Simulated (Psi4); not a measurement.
# UB3LYP/def2-SVP (Cholesky decomposition, core potential, cholesky tolerance 1e-05, sweep point 7) run of InH2O (SMILES [OH][InH])

What is the vertical doublet–quartet gap of InH2O at UB3LYP/def2-SVP (Cholesky decomposition, core potential, cholesky tolerance 1e-05, sweep point 7)? The job is set up through a Python script.

The results are computed with Psi4 1.11.

2 further runs of the same task are left out: 2 set aside as unsound or not needed.

## 1. The molecule

InH2O: 4 atoms, total charge 0, spin state doublet. As SMILES, `[OH][InH]`. The shape is that of a PBE0-D4/def2-TZVP optimisation.

Bond lengths: O1–In2 2.003 Å, O1–H3 0.960 Å, In2–H4 1.767 Å. Angles: O1–In2–H4 113.8°, In2–O1–H3 115.0°.

## 2. The energy at UB3LYP/def2-SVP (Cholesky decomposition, core potential, cholesky tolerance 1e-05, sweep point 7)

Input file run.py:

```python
import psi4

psi4.set_memory('1600 MB')
psi4.set_num_threads(1)
psi4.set_output_file('output.dat', False)

m = psi4.geometry("""
0 2
O     -0.56389428    -1.92865448     0.55746921
In     1.06561656     1.41086952    -0.16724076
H      0.44748715    -3.07911975     1.52897741
H     -0.84414066     3.48276525    -1.95775627
units au
symmetry c1
""")

options = {'reference': 'uks', 'puream': True, 'scf_type': 'cd', 'dft_radial_points': 99, 'dft_spherical_points': 590, 'cholesky_tolerance': 1e-05, 'maxiter': 150}
psi4.set_options(options)

e = psi4.energy("b3lyp/def2-SVP")
print(f'b3lyp/def2-SVP energy: {e:.10f} Eh')
```

On the command line:

```bash
$ python run.py
```

output.dat:

```text
[...]
    !!!  WARNING: ECP capability is in beta. Please check occupations closely.  !!!
[...]
  Running in c1 symmetry.
[...]
  Nuclear repulsion =   60.887027802252767
[...]
  Multiplicity = 2
[...]
  Nalpha       = 16
  Nbeta        = 15
[...]
    Number of basis functions: 50
[...]
   @UKS iter   1:  -266.25052864897521   -9.24253e-01   1.62901e-02 ADIIS/DIIS
[...]
   @UKS iter  10:  -266.53491795364789   -1.53991e-08   4.99517e-07 DIIS
[...]
   @S^2 Observed:                7.552491849E-01
[...]
    Orbital Energies [Eh]
    ---------------------
    Alpha Occupied:
       1A    -19.109251     2A     -4.669858     3A     -3.076656
       4A     -3.071158     5A     -3.067490     6A     -0.938076
       7A     -0.764729     8A     -0.761422     9A     -0.759030
      10A     -0.758930    11A     -0.751490    12A     -0.460579
      13A     -0.375256    14A     -0.319690    15A     -0.288615
      16A     -0.203801
    Alpha Virtual:
      17A     -0.061601    18A      0.002955    19A      0.052708
      20A      0.113843    21A      0.145572    22A      0.176268
      23A      0.177129    24A      0.240919    25A      0.319454
[...]
  @UKS Final Energy:  -266.53491795364789
   => Energetics <=
    Nuclear Repulsion Energy =             60.8870278022527671
    One-Electron Energy =                -561.3736010713408859
    Two-Electron Energy =                 255.1307850398429480
    DFT Exchange-Correlation Energy =     -21.1791297244027064
    Empirical Dispersion Energy =           0.0000000000000000
    VV10 Nonlocal Energy =                  0.0000000000000000
    Total Energy =                       -266.5349179536478914
[...]
 Multipole Moments:
 ------------------------------------------------------------------------------------
     Multipole            Electronic (a.u.)      Nuclear  (a.u.)        Total (a.u.)
 ------------------------------------------------------------------------------------
 L = 1.  Multiply by 2.5417464519 to convert [e a0] to [Debye]
 Dipole X            :          9.5639713           -8.8908221            0.6731492
 Dipole Y            :         16.2517754          -16.1076733            0.1441020
 Dipole Z            :         -2.7765760            3.0219898            0.2454138
 Magnitude           :                                                    0.7308373
[...]
```

Standard output:

```text
b3lyp/def2-SVP energy: -266.5349179536 Eh
```

Run time: 32 s. Hardware: 1 thread of Intel Xeon at 2.50GHz (Skylake/Cascade Lake), shared host; peak memory 0.5 GiB.

## 3. The quartet at the same level

Input file calc.py:

```python
import psi4

psi4.set_memory(1600000000)
psi4.set_num_threads(1)
psi4.core.set_output_file('h2ino.out', False)

m = psi4.geometry("""
0 4
O     -0.56389428    -1.92865448     0.55746921
In     1.06561656     1.41086952    -0.16724076
H      0.44748715    -3.07911975     1.52897741
H     -0.84414066     3.48276525    -1.95775627
units bohr
symmetry c1
""")

psi4.set_options({
    'basis': 'def2-SVP',
    'reference': 'uks',
    'puream': True,
    'scf_type': 'cd',
    'dft_radial_points': 99,
    'dft_spherical_points': 590,
    'cholesky_tolerance': 1e-05,
    'maxiter': 150,
})

E = psi4.energy('b3lyp', molecule=m)
print('E =', round(E, 9))
```

On the command line:

```bash
$ python calc.py
```

h2ino.out:

```text
[...]
    !!!  WARNING: ECP capability is in beta. Please check occupations closely.  !!!
[...]
  Running in c1 symmetry.
[...]
  Nuclear repulsion =   60.887027802252767
[...]
  Multiplicity = 4
[...]
  Nalpha       = 17
  Nbeta        = 14
[...]
    Number of basis functions: 50
[...]
   @UKS iter   1:  -266.05581992780355   -7.29545e-01   1.57220e-02 ADIIS/DIIS
[...]
   @UKS iter  14:  -266.34823173637750    3.51414e-07   6.99781e-07 DIIS
[...]
   @S^2 Observed:                3.759285715E+00
[...]
    Orbital Energies [Eh]
    ---------------------
    Alpha Occupied:
       1A    -19.213245     2A     -4.676573     3A     -3.082803
       4A     -3.079721     5A     -3.072302     6A     -1.040531
       7A     -0.780747     8A     -0.772533     9A     -0.764041
      10A     -0.761438    11A     -0.760351    12A     -0.536239
      13A     -0.454883    14A     -0.416972    15A     -0.377763
      16A     -0.234452    17A     -0.116838
    Alpha Virtual:
      18A     -0.019960    19A      0.027661    20A      0.080737
      21A      0.125238    22A      0.169540    23A      0.169797
      24A      0.218053    25A      0.304771    26A      0.323183
[...]
  @UKS Final Energy:  -266.34823173637750
   => Energetics <=
    Nuclear Repulsion Energy =             60.8870278022527671
    One-Electron Energy =                -560.2409036280394048
    Two-Electron Energy =                 254.1320705291865352
    DFT Exchange-Correlation Energy =     -21.1264264397774078
    Empirical Dispersion Energy =           0.0000000000000000
    VV10 Nonlocal Energy =                  0.0000000000000000
    Total Energy =                       -266.3482317363774996
[...]
 Multipole Moments:
 ------------------------------------------------------------------------------------
     Multipole            Electronic (a.u.)      Nuclear  (a.u.)        Total (a.u.)
 ------------------------------------------------------------------------------------
 L = 1.  Multiply by 2.5417464519 to convert [e a0] to [Debye]
 Dipole X            :          8.8325315           -8.8908221           -0.0582907
 Dipole Y            :         15.6927237          -16.1076733           -0.4149497
 Dipole Z            :         -2.8658650            3.0219898            0.1561248
 Magnitude           :                                                    0.4471644
[...]
```

Standard output:

```text
E = -266.348231736
```

Run time: 33 s. Hardware: 1 thread of Intel Xeon at 2.50GHz (Skylake/Cascade Lake), shared host; peak memory 0.5 GiB.

## 4. What came out

At UB3LYP/def2-SVP (Cholesky decomposition, core potential, cholesky tolerance 1e-05, sweep point 7):

| quantity | value |
| --- | --- |
| doublet: total energy | -266.53492 Eh |
| doublet: dipole moment | 1.86 D |
| doublet: HOMO energy (highest over α and β) | -5.55 eV |
| doublet: LUMO energy (lowest over α and β) | -3.24 eV |
| doublet: ⟨S²⟩ | 0.755 |
| quartet: total energy | -266.34823 Eh |
| quartet: dipole moment | 1.14 D |
| quartet: HOMO energy (highest over α and β) | -3.18 eV |
| quartet: ⟨S²⟩ | 3.759 |
| vertical energy of the quartet above the doublet | 5.080 eV |

What this shows: At this shape the quartet lies 5.08 eV (490 kJ/mol) above the doublet.
